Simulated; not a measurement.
# HfO2 (cubic fluorite): molecular dynamics, part 2 of 4

Aim: for HfO2 (cubic fluorite), 5 runs in a chain (molecular dynamics).

DFT PBE, scalar-relativistic, plane waves, PAW.

### 10 The trajectory

The trajectory, every 16 steps (energies from step 0); msd is the mean square displacement from the start, the centre of mass held:

| time (fs) | T (K) | potential energy change (meV/atom) | conserved energy change (meV/atom) | volume (Å³/atom) | pressure (GPa) | msd O (Å²) | msd Hf (Å²) |
| --- | --- | --- | --- | --- | --- | --- | --- |
| 0.0 | 2942 | 0.0 | 0.00 | 12.91 | -4.3 | 0.000 | 0.000 |
| 32.0 | 3205 | 15.2 | -0.72 | 12.98 | -2.1 | 0.359 | 0.027 |
| 64.0 | 2922 | 31.3 | 0.17 | 13.22 | 0.3 | 0.438 | 0.114 |
| 96.0 | 2863 | 11.1 | 0.04 | 13.43 | -4.3 | 0.412 | 0.196 |
| 128.0 | 2295 | 41.8 | 0.31 | 13.65 | -7.1 | 0.513 | 0.232 |
| 160.0 | 2570 | -5.6 | -0.38 | 13.68 | -8.2 | 0.447 | 0.305 |
| 192.0 | 2920 | 30.9 | -0.08 | 13.58 | -10.5 | 0.424 | 0.405 |
| 224.0 | 2703 | 124.3 | 0.43 | 13.42 | -4.6 | 0.524 | 0.426 |
| 256.0 | 3623 | 88.1 | -0.50 | 13.20 | 1.3 | 0.634 | 0.396 |
| 288.0 | 3944 | 25.5 | -0.47 | 13.06 | -5.6 | 0.823 | 0.307 |
| 320.0 | 3568 | -27.9 | -0.10 | 12.92 | -1.2 | 0.846 | 0.283 |
| 352.0 | 2674 | 77.7 | 0.80 | 12.74 | 2.4 | 0.847 | 0.279 |
| 384.0 | 2399 | 54.2 | 0.71 | 12.68 | 5.4 | 1.037 | 0.285 |
| 416.0 | 3007 | -34.5 | 0.16 | 12.77 | -0.1 | 1.111 | 0.309 |
| 448.0 | 3134 | -8.3 | 0.50 | 12.68 | 2.1 | 1.151 | 0.341 |
| 480.0 | 2978 | 28.6 | 0.42 | 12.57 | 5.6 | 1.558 | 0.405 |
| 512.0 | 3179 | -20.7 | -0.01 | 12.40 | 5.8 | 1.609 | 0.433 |
| 544.0 | 2522 | -26.5 | 0.31 | 12.18 | 10.2 | 1.451 | 0.431 |
| 576.0 | 2690 | -63.8 | 0.60 | 12.15 | 3.5 | 1.665 | 0.418 |
| 600.0 | 2585 | -121.3 | 0.42 | 12.16 | 4.1 | 1.896 | 0.355 |

time (fs), T (K) and a bar:
```
      0.0       2942 ############
     26.0       3316 ###################
     52.0       3440 #####################
     78.0       3461 #####################
    104.0       2388 ###
    130.0       2221 
    156.0       2711 ########
    182.0       3525 ######################
    208.0       2953 #############
    234.0       2825 ##########
    260.0       3970 ##############################
    286.0       3939 #############################
    314.0       3118 ###############
    340.0       3607 ########################
    366.0       3356 ###################
    392.0       2647 #######
    418.0       3051 ##############
    444.0       3172 ################
    470.0       3526 ######################
    496.0       2819 ##########
    522.0       2668 ########
    548.0       2757 #########
    574.0       2670 ########
    600.0       2585 ######
```

Pair distribution over the second half of the run:

| r (Å) | g O–O | g Hf–O | g Hf–Hf |
| --- | --- | --- | --- |
| 0.68 | 0.00 | 0.00 | 0.00 |
| 0.84 | 0.00 | 0.00 | 0.00 |
| 1.00 | 0.00 | 0.00 | 0.00 |
| 1.16 | 0.00 | 0.00 | 0.00 |
| 1.32 | 0.00 | 0.00 | 0.00 |
| 1.48 | 0.00 | 0.00 | 0.00 |
| 1.64 | 0.00 | 0.01 | 0.00 |
| 1.80 | 0.00 | 0.79 | 0.00 |
| 1.96 | 0.01 | 3.28 | 0.00 |
| 2.12 | 0.09 | 3.71 | 0.00 |
| 2.28 | 0.39 | 2.38 | 0.00 |
| 2.44 | 1.20 | 1.35 | 0.00 |
| 2.60 | 2.04 | 0.81 | 0.00 |
| 2.76 | 2.21 | 0.63 | 0.00 |
| 2.92 | 1.83 | 0.39 | 0.05 |

First peaks of g(r) that rise above 1 (not always the tallest), and, where a minimum follows, the mean number of second-named atoms round a first-named one up to the next minimum:

| pair | peak (Å) | height | minimum (Å) | neighbours |
| --- | --- | --- | --- | --- |
| Hf–O | 2.04 | 3.8 | - | - |

### 11 Frames from the trajectory

Positions (Å) and forces (eV/Å):

```xyz
24
Lattice="0.000 5.474 5.474 5.474 0.000 5.474 5.474 5.474 0.000" Properties=species:S:1:pos:R:3:forces:R:3 pbc="T T T" time_fs=150.0 T=2613 dE=0.5122
Hf   -0.134   -0.821   -0.377    4.273    3.241   -2.227
Hf    2.818    2.318   -0.356    1.288    0.344   -2.983
Hf    2.871   -0.160    2.088    0.485   -2.122    2.561
Hf    5.995    2.131    2.150    0.701   -1.139    2.302
Hf    0.274    2.707    1.945   -1.771   -2.739    0.947
Hf    3.254    4.996    2.597   -0.765    0.398    2.765
Hf    3.249    2.292    4.912    2.873   -4.214    4.248
Hf    5.917    5.350    4.945   -0.453    0.573   -1.651
O     1.976    0.984    0.864   -0.189    1.608   -1.229
O     3.850    4.135    0.482   -3.446   -1.750    3.451
O     4.090    0.880    3.672   -0.631   -0.934   -0.333
O     7.602    3.464    3.714   -0.428    0.273    0.632
O     2.521    3.504    3.787   -3.197    4.481   -3.951
O     3.971    6.245    4.147   -0.310   -0.568   -1.194
O     3.661    3.444    6.920    0.798    0.867   -1.369
O     7.443    6.458    6.073   -0.475    1.612    0.189
O     4.926    3.851    3.633   -0.343    0.083   -0.371
O     6.751    6.525    3.336   -0.099   -1.219    0.786
O     6.758    3.999    6.426    0.756    0.105   -0.443
O    10.537    7.043    5.960   -0.962   -1.527   -0.190
O     4.712    6.140    6.638    0.886    1.400   -0.540
O     6.436    9.496    6.980   -0.427   -0.133   -3.224
O     6.841    6.269    8.864    1.310   -0.595   -0.353
O    10.519    8.657    9.236    0.126    1.954    2.177
24
Lattice="0.000 5.387 5.387 5.387 0.000 5.387 5.387 5.387 0.000" Properties=species:S:1:pos:R:3:forces:R:3 pbc="T T T" time_fs=300.0 T=3337 dE=1.0462
Hf   -0.381   -0.338    0.064    4.373   -3.078   -2.925
Hf    3.020    2.130   -0.317   -1.178   -0.051   -2.703
Hf    2.403   -0.462    2.252    0.786   -1.333   -1.288
Hf    5.446    2.210    2.416    2.163    2.139   -1.533
Hf    0.114    2.669    2.192   -3.253   -0.099    1.325
Hf    2.330    4.676    2.338   -1.235    4.720    2.188
Hf    2.940    2.165    5.178   -2.190    4.078    4.032
Hf    5.118    5.011    4.883    1.758   -0.632   -1.855
O     1.620    0.425    0.208    0.084    1.664    1.311
O     3.645    3.675    1.473    2.869   -1.627   -2.401
O     3.323    0.809    4.072    0.125   -4.814   -3.188
O     7.309    3.191    3.498    0.754   -0.990    0.359
O     1.931    3.329    3.840   -0.414    0.350   -3.812
O     3.571    6.053    3.691   -0.073   -0.572   -0.337
O     3.708    3.608    6.832    3.082   -1.428   -0.655
O     7.119    6.244    6.244    0.011   -0.023    0.813
O     4.781    3.163    4.030   -1.634    1.204    1.424
O     6.160    5.521    2.993   -2.696    2.169    2.180
O     6.539    3.874    6.123   -1.170   -2.497    2.456
O    10.053    6.675    6.358   -1.155    2.212    1.384
O     4.099    6.114    6.188    0.229    2.161    1.384
O     6.483    8.818    6.245   -1.122    0.832    2.155
O     5.455    5.870    8.485    2.456   -2.766    1.285
O    10.235    8.691    9.664   -2.569   -1.620   -1.599
24
Lattice="0.000 5.338 5.338 5.338 0.000 5.338 5.338 5.338 0.000" Properties=species:S:1:pos:R:3:forces:R:3 pbc="T T T" time_fs=450.0 T=3177 dE=-0.1713
Hf   -0.084   -0.540   -0.093    3.482   -1.791   -5.751
Hf    2.474    1.830   -0.407    1.922   -1.010   -0.888
Hf    2.967   -1.193    2.460    0.632   -1.551   -2.553
Hf    5.293    2.195    2.449   -0.526   -1.284   -1.436
Hf    0.267    1.637    2.142   -4.378    0.979    1.130
Hf    2.637    4.493    2.331   -2.820    0.520    3.013
Hf    2.248    1.755    4.884    0.709   -0.184   -0.159
Hf    5.400    4.398    4.942   -4.044    2.819    2.397
O     1.387    0.244    1.079   -0.855    1.666   -1.060
O     4.318    4.411    1.394   -1.406   -0.064    2.576
O     3.374    0.254    3.586    0.737    2.482    3.744
O     6.624    3.769    3.603    0.918   -4.068   -1.165
O     1.284    2.998    3.550    1.626    2.017   -1.217
O     3.501    5.571    3.853   -2.135   -0.903   -0.923
O     4.075    5.071    6.493    1.698   -2.397   -1.083
O     6.842    5.553    6.061    0.961   -0.750    1.339
O     4.076    2.903    3.809   -0.131    0.923   -0.020
O     5.797    6.041    3.715    2.230   -1.542    3.934
O     6.243    2.937    6.284    3.118    2.753   -3.562
O     9.029    7.319    6.317    1.500   -1.238    0.842
O     3.659    7.297    6.424    0.540    2.111    1.218
O     6.671    8.479    6.329   -1.420   -1.083   -0.264
O     6.289    6.089    9.009   -0.946    0.861   -0.188
O     9.378    8.250    9.116   -1.412    0.733    0.075
24
Lattice="0.000 5.265 5.265 5.265 0.000 5.265 5.265 5.265 0.000" Properties=species:S:1:pos:R:3:forces:R:3 pbc="T T T" time_fs=600.0 T=2585 dE=-2.9109
Hf   -0.123   -0.657   -0.435   -1.013   -4.082   -0.687
Hf    2.137    1.678   -0.193    1.270    1.177   -0.183
Hf    2.710   -1.096    2.362    1.503   -0.449    2.534
Hf    5.078    2.081    2.496   -1.584   -0.464    0.224
Hf   -0.478    1.197    2.610    0.930    2.745    3.196
Hf    2.219    3.972    2.250    2.368   -1.537    0.744
Hf    2.580    1.913    5.241   -3.682   -2.734   -5.980
Hf    5.302    4.409    5.245    0.797    0.592   -1.214
O     1.819   -0.076    0.872   -0.798    0.783    0.104
O     4.469    4.879    1.505   -0.898   -1.756   -0.358
O     3.459    0.116    3.816   -0.547    1.144    1.455
O     6.684    3.385    3.940    0.042   -0.541   -2.340
O     1.390    3.451    3.935   -0.275    0.471    0.201
O     3.102    5.718    3.859    1.800   -1.031   -2.478
O     4.694    5.089    7.021   -0.139    0.892   -0.667
O     7.163    5.131    6.040    0.057    1.271    0.740
O     3.988    3.082    4.223    0.369    0.065   -2.015
O     6.182    6.079    4.113   -2.429   -0.512   -1.554
O     5.919    2.723    6.287    1.805   -0.063    1.795
O     8.867    7.626    6.694    0.127    1.189    1.921
O     3.221    7.450    6.744    1.087    1.962    1.187
O     6.408    8.020    6.371   -1.756   -0.312    1.998
O     5.653    6.325    9.371    1.703    0.057   -0.296
O     9.427    8.151    8.950   -0.736    1.133    1.675
```

### 12 Molecular dynamics

It takes the final geometry of step 7.

File input.yaml:

```yaml
crystal:
  lattice:
    - [0.0, 5.2651741647, 5.2651741647]
    - [5.2651741647, 0.0, 5.2651741647]
    - [5.2651741647, 5.2651741647, 0.0]
  atoms:
    - { symbol: Hf, position: [-0.0920501415, 0.0094196698, -0.0327404392] }
    - { symbol: Hf, position: [-0.0619240077, 0.025333591, 0.3805542271] }
    - { symbol: Hf, position: [-0.1371294697, 0.5858184412, -0.0710640763] }
    - { symbol: Hf, position: [-0.0475562126, 0.5215698981, 0.4428764051] }
    - { symbol: Hf, position: [0.406918241, 0.0888125551, -0.1795937595] }
    - { symbol: Hf, position: [0.3800355137, 0.0472217888, 0.3742994061] }
    - { symbol: Hf, position: [0.4343743406, 0.5609864024, -0.0710104335] }
    - { symbol: Hf, position: [0.4133380491, 0.5829018646, 0.4240662413] }
    - { symbol: O, position: [-0.0971245319, 0.2626864962, 0.0827815982] }
    - { symbol: O, position: [0.1817504602, 0.1039962276, 0.7448134392] }
    - { symbol: O, position: [0.0448837973, 0.6798748774, -0.0228596016] }
    - { symbol: O, position: [0.060919663, 0.6874588164, 0.5819335993] }
    - { symbol: O, position: [0.5694061913, 0.1779960064, 0.0860115045] }
    - { symbol: O, position: [0.6148856592, 0.1179708642, 0.4711571312] }
    - { symbol: O, position: [0.7042499812, 0.6292400177, 0.2622213303] }
    - { symbol: O, position: [0.3806696811, 0.7665106536, 0.5939233697] }
    - { symbol: O, position: [0.3149920599, 0.4871251223, 0.2703536027] }
    - { symbol: O, position: [0.380853959, 0.4003322787, 0.7737526339] }
    - { symbol: O, position: [0.2934927834, 0.9004939136, 0.2235960574] }
    - { symbol: O, position: [0.5178092962, 0.7535793197, 0.9304893116] }
    - { symbol: O, position: [1.0420129008, 0.2388705939, 0.3729218404] }
    - { symbol: O, position: [0.758097064, 0.4519801412, 0.7651394355] }
    - { symbol: O, position: [0.9536803913, 0.8261946902, 0.2475455065] }
    - { symbol: O, position: [0.7288142704, 0.9711165956, 0.819376383] }
scf:
  occupations: { method: gaussian, width: 0.05 }
output:
  forces: true
  stress: true
hamiltonian:
  xc: pbe
basis:
  ecutwfc: 440
kpoints:
  mp_grid: { grid: [2, 2, 2] }
md:
  timestep: 2.0
  n_steps: 300
  ensemble: npt_langevin
  temperature: 3070
  pressure: 0.0
  fix_cell: [shape]
  initial_velocities: maxwell_boltzmann
  seed: 3
```

Command:

```console
> dft run input.yaml --threads 8 --pin off --max-ram 10240MiB --backend cpu --events-out ev --progress --plain --runs-dir out
```

The program printed (excerpt; [...] marks lines left out):

```text
Warning: md: disabling space-group detection — thermal motion breaks the input geometry's symmetry, so no spatial operation reduces the k-mesh or symmetrises the density; time reversal is kept, so that k and −k are solved as one point where they differ and the mesh holds both, and exact [...]
Warning: RAYON_NUM_THREADS=8 ignored (pool sized by the plan → 8); use --threads N
[...]
Pseudopotentials: kind: paw
Pseudopotential: Hf, paw, valence charge 26, recommended cutoff 420 eV (normal), Hf.paw
Pseudopotential: O, paw, valence charge 6, recommended cutoff 420 eV (normal), O.paw
[...]
md step    47: t =    94.00 fs  T =  2948.4 K  F+E_penalty+E_count = -134882.69385636 eV  E_kin = 9.146708 eV  conserved = -134876.79357104 eV  P_inst = -8.3487 GPa  V = 313.9578 Å³  selection 1  (8 SCF iters)
[...]
md step    61: t =   122.00 fs  T =  2702.4 K  F+E_penalty+E_count = -134880.39335134 eV  E_kin = 8.383557 eV  conserved = -134876.78996180 eV  P_inst = -3.2105 GPa  V = 312.1922 Å³  selection 1  (8 SCF iters)
md step    63: t =   126.00 fs  T =  2870.2 K  F+E_penalty+E_count = -134880.48228381 eV  E_kin = 8.904153 eV  conserved = -134876.78839605 eV  P_inst = -3.1006 GPa  V = 311.9582 Å³  selection 1  (9 SCF iters)
```

### 13 The output, continued

Output, continued (excerpt; [...] marks lines left out):

```text
md step    65: t =   130.00 fs  T =  2976.1 K  F+E_penalty+E_count = -134880.64312474 eV  E_kin = 9.232721 eV  conserved = -134876.79522603 eV  P_inst = -3.3963 GPa  V = 311.6103 Å³  selection 1  (8 SCF iters)
[...]
md step    99: t =   198.00 fs  T =  2988.2 K  F+E_penalty+E_count = -134881.70845652 eV  E_kin = 9.270047 eV  conserved = -134876.79097989 eV  P_inst = -0.5613 GPa  V = 305.7036 Å³  selection 1  (8 SCF iters)
[...]
md step   201: t =   402.00 fs  T =  3320.3 K  F+E_penalty+E_count = -134881.07781723 eV  E_kin = 10.300252 eV  conserved = -134876.81280176 eV  P_inst = 2.3388 GPa  V = 306.0942 Å³  selection 1  (8 SCF iters)
md step   203: t =   406.00 fs  T =  3501.7 K  F+E_penalty+E_count = -134881.22893916 eV  E_kin = 10.863252 eV  conserved = -134876.82051881 eV  P_inst = 2.0393 GPa  V = 306.8962 Å³  selection 1  (8 SCF iters)
```

### 14 The output, continued

The log, continued (excerpt; [...] marks lines left out):

```text
md step   205: t =   410.00 fs  T =  3674.0 K  F+E_penalty+E_count = -134881.28629984 eV  E_kin = 11.397556 eV  conserved = -134876.81946620 eV  P_inst = 1.7551 GPa  V = 307.6044 Å³  selection 1  (8 SCF iters)
[...]
md step   229: t =   458.00 fs  T =  2664.4 K  F+E_penalty+E_count = -134879.19598940 eV  E_kin = 8.265738 eV  conserved = -134876.81614022 eV  P_inst = 1.6398 GPa  V = 313.2696 Å³  selection 1  (8 SCF iters)
[...]
  final state: T = 2425.0 K   F+E_penalty+E_count = -134882.37419949 eV   E_kin = 7.523028 eV
  conserved energy: peak-to-peak 7.667e-2 eV (3.195e-3 eV/atom) over 600.0 fs
  cell: V = 297.2509 Å³ at the end; means of 301 rows, the approach among them: V = 304.5254 Å³, P_inst = 1.2262 GPa
  mean static stress (GPa): xx -3.3743  yy -4.8416  zz 2.0599  yz 1.8783  xz -0.7641  xy -0.3418
  the result is of one more SCF, on plane waves selected at the last cell: its energy does not rank with the rows'
```

Wall time 41 min (8 threads of Arm Neoverse N1, shared host); peak memory 2.6 GiB.

### 15 Frames and traces

The trajectory, every 12 steps (energies from step 0); msd is the mean square displacement from the start, the centre of mass held:

| time (fs) | T (K) | potential energy change (meV/atom) | conserved energy change (meV/atom) | volume (Å³/atom) | pressure (GPa) | msd O (Å²) | msd Hf (Å²) |
| --- | --- | --- | --- | --- | --- | --- | --- |
| 0.0 | 2942 | 0.0 | 0.00 | 12.16 | 4.5 | 0.000 | 0.000 |
| 24.0 | 1951 | 123.0 | 0.90 | 12.19 | 7.7 | 0.173 | 0.011 |
| 48.0 | 2611 | 57.1 | 0.86 | 12.40 | 4.2 | 0.291 | 0.042 |
| 72.0 | 2906 | 55.2 | 0.03 | 12.76 | -1.0 | 0.371 | 0.099 |
| 96.0 | 3011 | 68.6 | -0.19 | 13.09 | -8.5 | 0.394 | 0.185 |
| 120.0 | 2416 | 167.5 | 0.27 | 13.02 | -3.5 | 0.459 | 0.253 |
| 144.0 | 3666 | 115.1 | -0.54 | 12.89 | -2.6 | 0.492 | 0.316 |
| 168.0 | 2733 | 197.6 | -0.72 | 12.82 | 0.9 | 0.639 | 0.403 |
| 192.0 | 3251 | 111.0 | -0.37 | 12.74 | 0.5 | 0.618 | 0.436 |
| 216.0 | 2915 | 106.2 | -0.25 | 12.63 | -1.9 | 0.609 | 0.438 |
| 240.0 | 3343 | 108.7 | -0.52 | 12.46 | 2.1 | 0.637 | 0.426 |
| 264.0 | 2899 | 162.2 | -0.46 | 12.39 | 4.7 | 0.875 | 0.398 |
| 288.0 | 3050 | 182.3 | -0.91 | 12.51 | 3.2 | 1.044 | 0.342 |
| 312.0 | 3425 | 145.0 | -0.12 | 12.61 | 4.2 | 1.028 | 0.257 |
| 336.0 | 3667 | 65.5 | -0.28 | 12.57 | 1.7 | 0.897 | 0.214 |
| 360.0 | 3026 | 179.9 | 0.17 | 12.52 | 4.7 | 0.787 | 0.220 |
| 384.0 | 3214 | 129.3 | -0.92 | 12.62 | 5.2 | 0.642 | 0.245 |
| 408.0 | 3525 | 130.5 | -1.11 | 12.80 | 1.8 | 0.654 | 0.280 |
| 432.0 | 3764 | 73.3 | -0.97 | 12.96 | 0.8 | 0.907 | 0.328 |
| 456.0 | 2504 | 234.1 | -0.40 | 13.05 | 2.8 | 1.263 | 0.345 |
| 480.0 | 2911 | 197.7 | -1.27 | 13.05 | -0.6 | 1.271 | 0.317 |
| 504.0 | 3281 | 114.3 | -1.21 | 12.97 | -3.7 | 1.176 | 0.298 |
| 528.0 | 3343 | 103.3 | -1.29 | 12.79 | 3.6 | 1.136 | 0.277 |
| 552.0 | 3294 | 104.1 | -0.70 | 12.62 | 2.7 | 0.988 | 0.243 |
| 576.0 | 3271 | 85.9 | -1.16 | 12.52 | 0.3 | 1.038 | 0.219 |
| 600.0 | 2425 | 85.2 | -0.65 | 12.39 | 3.9 | 1.001 | 0.221 |

time (fs), T (K) and a bar:
```
      0.0       2942 ##################
     26.0       2074 
     52.0       2601 ###########
     78.0       2849 ################
    104.0       2551 ##########
    130.0       2976 ###################
    156.0       2964 ##################
    182.0       2587 ###########
    208.0       2877 #################
    234.0       3361 ###########################
    260.0       3004 ###################
    286.0       3184 #######################
    314.0       3189 #######################
    340.0       3243 ########################
    366.0       3049 ####################
    392.0       3246 ########################
    418.0       3531 ##############################
    444.0       3359 ##########################
    470.0       3305 #########################
    496.0       3248 ########################
    522.0       3074 #####################
    548.0       2789 ###############
    574.0       3191 #######################
    600.0       2425 #######
```

Pair distribution over the second half of the run:

| r (Å) | g O–O | g Hf–O | g Hf–Hf |
| --- | --- | --- | --- |
| 0.68 | 0.00 | 0.00 | 0.00 |
| 0.84 | 0.00 | 0.00 | 0.00 |
| 1.00 | 0.00 | 0.00 | 0.00 |
| 1.16 | 0.00 | 0.00 | 0.00 |
| 1.32 | 0.00 | 0.00 | 0.00 |
| 1.48 | 0.00 | 0.00 | 0.00 |
| 1.64 | 0.00 | 0.02 | 0.00 |
| 1.80 | 0.00 | 0.84 | 0.00 |
| 1.96 | 0.00 | 3.10 | 0.00 |
| 2.12 | 0.07 | 3.61 | 0.00 |
| 2.28 | 0.51 | 2.35 | 0.00 |
| 2.44 | 1.03 | 1.54 | 0.00 |
| 2.60 | 2.01 | 0.94 | 0.00 |
| 2.76 | 2.20 | 0.57 | 0.00 |
| 2.92 | 1.86 | 0.40 | 0.05 |

First peaks of g(r) that rise above 1 (not always the tallest), and, where a minimum follows, the mean number of second-named atoms round a first-named one up to the next minimum:

| pair | peak (Å) | height | minimum (Å) | neighbours |
| --- | --- | --- | --- | --- |
| O–O | 2.68 | 2.2 | - | - |
| Hf–O | 2.04 | 3.7 | - | - |

(Part 2 of 4 ends here.)
